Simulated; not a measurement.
# Filling a Woods-Saxon well (radius 4.01 bohr*, depth 11.3 hartree*, edge 0.21 bohr*), 14 to 21 electrons, part 2 of 2

a radial solver, non-relativistic spin-polarised Kohn-Sham, LDA (Slater exchange, Perdew-Wang correlation), spherically averaged shells. Earlier steps stand in the parts before.

## Step 6: N = 18

Candidate: add 1d down. Settings:

```ini
kind = woods-saxon
xc = PW
radius = 4.01  # bohr
depth = 11.3  # hartree
edge = 0.21  # bohr
z = 0  # e
electrons = 18
background = 0  # e
configuration = 1s2 1p6 1d10
```

Results of the run (chosen fields of its result record, rounded):

```text
status: converged
energy_total [hartree]: -138.110323
energy_kinetic [hartree]: 13.28332
energy_external [hartree]: -197.8399
energy_hartree [hartree]: 53.34188
energy_xc [hartree]: -6.895579
energy_background [hartree]: 0.0
orbitals [level, occupation, hartree, mean radius in bohr]:
  - ["1s up", 1, -5.15153, 2.60296]
  - ["1p up", 3, -4.97268, 2.73672]
  - ["1d up", 5, -4.67448, 2.84845]
  - ["1s down", 1, -5.15153, 2.60296]
  - ["1p down", 3, -4.97268, 2.73672]
  - ["1d down", 5, -4.67448, 2.84845]
r2_mean [bohr^2]: 8.065214
mag [bohr magneton]: 0
err: 9.7e-10
alpha [bohr^3]: 27.04593
```

Candidate: add 1f up. Changed: configuration = 1s2 1p6 1d(up 5, down 4) 1f(up 1, down 0).

Result:

```text
status: converged
energy_total [hartree]: -137.723219
energy_kinetic [hartree]: 13.68721
energy_external [hartree]: -197.7818
energy_hartree [hartree]: 53.27542
energy_xc [hartree]: -6.904017
energy_background [hartree]: 0.0
orbitals [level, occupation, hartree, mean radius in bohr]:
  - ["1s up", 1, -5.16692, 2.60373]
  - ["1p up", 3, -4.98826, 2.73657]
  - ["1d up", 5, -4.69006, 2.8479]
  - ["1f up", 1, -4.29027, 2.94211]
  - ["1s down", 1, -5.14396, 2.5963]
  - ["1p down", 3, -4.96387, 2.73341]
  - ["1d down", 4, -4.6648, 2.84673]
r2_mean [bohr^2]: 8.085908
mag [bohr magneton]: 2
err: 8.2e-11
```

Candidate: add 1f down. Changed: configuration = 1s2 1p6 1d(up 5, down 4) 1f(up 0, down 1).

Result:

```text
status: converged
energy_total [hartree]: -137.710587
energy_kinetic [hartree]: 13.68646
energy_external [hartree]: -197.7806
energy_hartree [hartree]: 53.27483
energy_xc [hartree]: -6.891228
energy_background [hartree]: 0.0
orbitals [level, occupation, hartree, mean radius in bohr]:
  - ["1s up", 1, -5.1562, 2.59913]
  - ["1p up", 3, -4.97668, 2.73431]
  - ["1d up", 5, -4.67788, 2.8468]
  - ["1s down", 1, -5.15549, 2.60129]
  - ["1p down", 3, -4.97633, 2.73586]
  - ["1d down", 4, -4.67792, 2.84793]
  - ["1f down", 1, -4.2781, 2.94248]
r2_mean [bohr^2]: 8.086093
mag [bohr magneton]: 0
err: 9.3e-11
```

| candidate | configuration | above the lowest (hartree*) |
| --- | --- | --- |
| add 1d down | 1s2 1p6 1d10 | lowest |
| add 1f up | 1s2 1p6 1d(up 5, down 4) 1f(up 1, down 0) | 0.387 |
| add 1f down | 1s2 1p6 1d(up 5, down 4) 1f(up 0, down 1) | 0.400 |

Kept: 1s2 1p6 1d10.

## Step 7: N = 19

Candidate: add 1f up. Settings:

```ini
kind = woods-saxon
xc = PW
radius = 4.01  # bohr
depth = 11.3  # hartree
edge = 0.21  # bohr
z = 0  # e
electrons = 19
background = 0  # e
configuration = 1s2 1p6 1d10 1f(up 1, down 0)
```

Results of the run (chosen fields of its result record, rounded):

```text
status: converged
energy_total [hartree]: -142.239842
energy_kinetic [hartree]: 14.60419
energy_external [hartree]: -208.5246
energy_hartree [hartree]: 59.06693
energy_xc [hartree]: -7.386357
energy_background [hartree]: 0.0
orbitals [level, occupation, hartree, mean radius in bohr]:
  - ["1s up", 1, -4.85135, 2.62153]
  - ["1p up", 3, -4.67559, 2.75029]
  - ["1d up", 5, -4.38064, 2.85916]
  - ["1f up", 1, -3.98418, 2.95167]
  - ["1s down", 1, -4.84058, 2.61708]
  - ["1p down", 3, -4.66399, 2.74809]
  - ["1d down", 5, -4.36846, 2.85808]
r2_mean [bohr^2]: 8.171348
mag [bohr magneton]: 1
err: 6.8e-11
```

Candidate: add 2s up. Changed: configuration = 1s2 1p6 1d10 2s(up 1, down 0).

Result:

```text
status: converged
energy_total [hartree]: -142.019947
energy_kinetic [hartree]: 14.3769
energy_external [hartree]: -208.5157
energy_hartree [hartree]: 59.43662
energy_xc [hartree]: -7.317755
energy_background [hartree]: 0.0
orbitals [level, occupation, hartree, mean radius in bohr]:
  - ["1s up", 1, -4.82361, 2.64533]
  - ["1p up", 3, -4.65191, 2.76569]
  - ["1d up", 5, -4.36076, 2.86951]
  - ["2s up", 1, -3.72555, 1.85396]
  - ["1s down", 1, -4.81179, 2.66762]
  - ["1p down", 3, -4.64437, 2.77369]
  - ["1d down", 5, -4.35536, 2.87241]
r2_mean [bohr^2]: 8.019745
mag [bohr magneton]: 1
err: 5.8e-10
```

| candidate | configuration | above the lowest (hartree*) |
| --- | --- | --- |
| add 1f up | 1s2 1p6 1d10 1f(up 1, down 0) | lowest |
| add 2s up | 1s2 1p6 1d10 2s(up 1, down 0) | 0.220 |

Lowest: 1s2 1p6 1d10 1f(up 1, down 0).

## Step 8: N = 20

Candidate: add 1f up. Settings:

```ini
kind = woods-saxon
xc = PW
radius = 4.01  # bohr
depth = 11.3  # hartree
edge = 0.21  # bohr
z = 0  # e
electrons = 20
background = 0  # e
configuration = 1s2 1p6 1d10 1f(up 2, down 0)
```

Results of the run (chosen fields of its result record, rounded):

```text
status: converged
energy_total [hartree]: -146.078665
energy_kinetic [hartree]: 15.92112
energy_external [hartree]: -219.1865
energy_hartree [hartree]: 65.07791
energy_xc [hartree]: -7.891206
energy_background [hartree]: 0.0
orbitals [level, occupation, hartree, mean radius in bohr]:
  - ["1s up", 1, -4.55163, 2.63924]
  - ["1p up", 3, -4.37874, 2.76332]
  - ["1d up", 5, -4.08687, 2.86949]
  - ["1f up", 2, -3.69346, 2.96024]
  - ["1s down", 1, -4.53066, 2.63091]
  - ["1p down", 3, -4.35625, 2.75921]
  - ["1d down", 5, -4.06331, 2.8675]
r2_mean [bohr^2]: 8.270333
mag [bohr magneton]: 2
err: 7.5e-11
```

Candidate: add 1f down. Changed: configuration = 1s2 1p6 1d10 1f(up 1, down 1).

Result:

```text
status: converged
energy_total [hartree]: -146.066569
energy_kinetic [hartree]: 15.92051
energy_external [hartree]: -219.1853
energy_hartree [hartree]: 65.07719
energy_xc [hartree]: -7.878951
energy_background [hartree]: 0.0
orbitals [level, occupation, hartree, mean radius in bohr]:
  - ["1s up", 1, -4.54149, 2.63526]
  - ["1p up", 3, -4.36788, 2.76136]
  - ["1d up", 5, -4.0755, 2.86855]
  - ["1f up", 1, -3.68178, 2.95987]
  - ["1s down", 1, -4.54149, 2.63526]
  - ["1p down", 3, -4.36788, 2.76136]
  - ["1d down", 5, -4.0755, 2.86855]
  - ["1f down", 1, -3.68178, 2.95987]
r2_mean [bohr^2]: 8.270538
mag [bohr magneton]: 0
err: 2.7e-10
```

Candidate: add 2s up. Changed: configuration = 1s2 1p6 1d10 2s(up 1, down 0) 1f(up 1, down 0).

Result:

```text
status: converged
energy_total [hartree]: -145.842343
energy_kinetic [hartree]: 15.69384
energy_external [hartree]: -219.1755
energy_hartree [hartree]: 65.4522
energy_xc [hartree]: -7.812828
energy_background [hartree]: 0.0
orbitals [level, occupation, hartree, mean radius in bohr]:
  - ["1s up", 1, -4.52469, 2.66264]
  - ["1p up", 3, -4.35574, 2.77856]
  - ["1d up", 5, -4.06759, 2.87976]
  - ["2s up", 1, -3.41868, 1.85274]
  - ["1f up", 1, -3.6773, 2.9674]
  - ["1s down", 1, -4.50238, 2.68074]
  - ["1p down", 3, -4.3369, 2.78459]
  - ["1d down", 5, -4.05035, 2.88174]
r2_mean [bohr^2]: 8.12477
mag [bohr magneton]: 2
err: 3.8e-10
```

Candidate: move 1f up to 1f down: the same state as a run above.

| candidate | configuration | above the lowest (hartree*) |
| --- | --- | --- |
| add 1f up | 1s2 1p6 1d10 1f(up 2, down 0) | lowest |
| add 1f down | 1s2 1p6 1d10 1f(up 1, down 1) | 0.0121 |
| add 2s up | 1s2 1p6 1d10 2s(up 1, down 0) 1f(up 1, down 0) | 0.236 |
| move 1f up to 1f down | 1s2 1p6 1d10 1f(up 1, down 1) | 0.0121 |

Kept: 1s2 1p6 1d10 1f(up 2, down 0).

From the same record, its empty bound levels (hartree) and its density (bohr, e/bohr³):

```text
empty: [["2s up", -3.465], ["2p up", -2.9434], ["1g up", -3.209], ["2d up", -2.3365], ["2s down", -3.4565], ["1f down", -3.6692], ["2p down", -2.932], ["1g down", -3.1845], ["2d down", -2.3228]]
r: [0.115, 0.4041, 0.6931, 0.9822, 1.271, 1.56, 1.849, 2.138, 2.427, 2.717, 3.006, 3.295, 3.584, 3.873, 4.162, 4.451, 4.74, 5.029, 5.318, 5.607]
n: [0.005448, 0.006722, 0.009967, 0.01637, 0.02759, 0.04544, 0.07074, 0.1015, 0.1306, 0.1449, 0.1305, 0.08728, 0.03807, 0.009417, 0.001311, 0.0001288, 1.127e-05, 9.819e-07, 8.732e-08, 8.092e-09]
```

## Step 9: Electron number 21

Candidate: add 1f up. Settings:

```ini
kind = woods-saxon
xc = PW
radius = 4.01  # bohr
depth = 11.3  # hartree
edge = 0.21  # bohr
z = 0  # e
electrons = 21
background = 0  # e
configuration = 1s2 1p6 1d10 1f(up 3, down 0)
```

Results of the run (chosen fields of its result record, rounded):

```text
status: converged
energy_total [hartree]: -149.626788
energy_kinetic [hartree]: 17.23431
energy_external [hartree]: -229.8255
energy_hartree [hartree]: 71.37353
energy_xc [hartree]: -8.409172
energy_background [hartree]: 0.0
orbitals [level, occupation, hartree, mean radius in bohr]:
  - ["1s up", 1, -4.25241, 2.65617]
  - ["1p up", 3, -4.08223, 2.77588]
  - ["1d up", 5, -3.79328, 2.8795]
  - ["1f up", 3, -3.4028, 2.96857]
  - ["1s down", 1, -4.22176, 2.64445]
  - ["1p down", 3, -4.04945, 2.7701]
  - ["1d down", 5, -3.75901, 2.87672]
r2_mean [bohr^2]: 8.363149
mag [bohr magneton]: 3
err: 9.3e-11
```

Candidate: add 1f down. Changed: configuration = 1s2 1p6 1d10 1f(up 2, down 1).

Result:

```text
status: converged
energy_total [hartree]: -149.603376
energy_kinetic [hartree]: 17.2331
energy_external [hartree]: -229.8232
energy_hartree [hartree]: 71.37216
energy_xc [hartree]: -8.385461
energy_background [hartree]: 0.0
orbitals [level, occupation, hartree, mean radius in bohr]:
  - ["1s up", 1, -4.24283, 2.65258]
  - ["1p up", 3, -4.07199, 2.77412]
  - ["1d up", 5, -3.78259, 2.87867]
  - ["1f up", 2, -3.39183, 2.96825]
  - ["1s down", 1, -4.23264, 2.6487]
  - ["1p down", 3, -4.0611, 2.77221]
  - ["1d down", 5, -3.77121, 2.87775]
  - ["1f down", 1, -3.38015, 2.9679]
r2_mean [bohr^2]: 8.363507
mag [bohr magneton]: 1
err: 7.9e-11
```

Candidate: add 2s up. Changed: configuration = 1s2 1p6 1d10 2s(up 1, down 0) 1f(up 2, down 0).

Result:

```text
status: converged
energy_total [hartree]: -149.374548
energy_kinetic [hartree]: 17.00714
energy_external [hartree]: -229.8125
energy_hartree [hartree]: 71.75228
energy_xc [hartree]: -8.321514
energy_background [hartree]: 0.0
orbitals [level, occupation, hartree, mean radius in bohr]:
  - ["1s up", 1, -4.22622, 2.67918]
  - ["1p up", 3, -4.05984, 2.79095]
  - ["1d up", 5, -3.77453, 2.88967]
  - ["2s up", 1, -3.11234, 1.85186]
  - ["1f up", 2, -3.38712, 2.97566]
  - ["1s down", 1, -4.19398, 2.69356]
  - ["1p down", 3, -4.03036, 2.79524]
  - ["1d down", 5, -3.7462, 2.89087]
r2_mean [bohr^2]: 8.223116
mag [bohr magneton]: 3
err: 6.1e-10
```

Candidate: move 1f up to 1f down: the same state as a run above.

| candidate | configuration | above the lowest (hartree*) |
| --- | --- | --- |
| add 1f up | 1s2 1p6 1d10 1f(up 3, down 0) | lowest |
| add 1f down | 1s2 1p6 1d10 1f(up 2, down 1) | 0.0234 |
| add 2s up | 1s2 1p6 1d10 2s(up 1, down 0) 1f(up 2, down 0) | 0.252 |
| move 1f up to 1f down | 1s2 1p6 1d10 1f(up 2, down 1) | 0.0234 |

Lowest: 1s2 1p6 1d10 1f(up 3, down 0).

## Step 10: Collected

| N | configuration | unpaired | chemical potential (hartree*) | addition energy (hartree*) | rms radius (bohr*) |
| --- | --- | --- | --- | --- | --- |
| 14 | 1s2 1p6 1d(up 5, down 1) | 4 | -6.011 | 0.296 | 2.77 |
| 15 | 1s2 1p6 1d(up 5, down 2) | 3 | -5.715 | 0.297 | 2.79 |
| 16 | 1s2 1p6 1d(up 5, down 3) | 2 | -5.418 | 0.297 | 2.81 |
| 17 | 1s2 1p6 1d(up 5, down 4) | 1 | -5.121 | 0.297 | 2.82 |
| 18 | 1s2 1p6 1d10 | 0 | -4.823 | 0.694 | 2.84 |
| 19 | 1s2 1p6 1d10 1f(up 1, down 0) | 1 | -4.130 | 0.291 | 2.86 |
| 20 | 1s2 1p6 1d10 1f(up 2, down 0) | 2 | -3.839 | 0.291 | 2.88 |
| 21 | 1s2 1p6 1d10 1f(up 3, down 0) | 3 | -3.548 | - | 2.89 |

Chemical potential E(N) - E(N-1); addition energy E(N+1) + E(N-1) - 2E(N).

Density of N = 21:

r (bohr*), 1000 × density and a bar:
```
     0.12       5.14 #
     0.55       7.64 ##
     0.99      15.79 ###
     1.42      35.08 #######
     1.86      71.30 ##############
     2.30     120.42 ########################
     2.73     151.34 ##############################
     3.17     116.59 #######################
     3.60      38.64 ########
     4.04       3.58 #
     4.48       0.12 
     4.91       0.00 
     5.35       0.00 
     5.78       0.00
```

## Step 11: Summary of results

This closing draws on all 2 parts.

```
                quantity                                       value
      closed shells at N                                          18
 largest addition energy  0.694 hartree* at N = 18 (of N = 14 to 20)
 most unpaired electrons                                 4 at N = 14
polarisability at N = 18                                27.05 bohr*³
 configuration at N = 21               1s2 1p6 1d10 1f(up 3, down 0)
```

In words: All occupied shells are full at N = 18, and the second difference peaks there. Among the lowest states kept at each count, up to 4 electrons are unpaired (N = 14), since exchange favours parallel spins. The model keeps every shell spherical, so real clusters and dots, which can deform, may order levels otherwise.
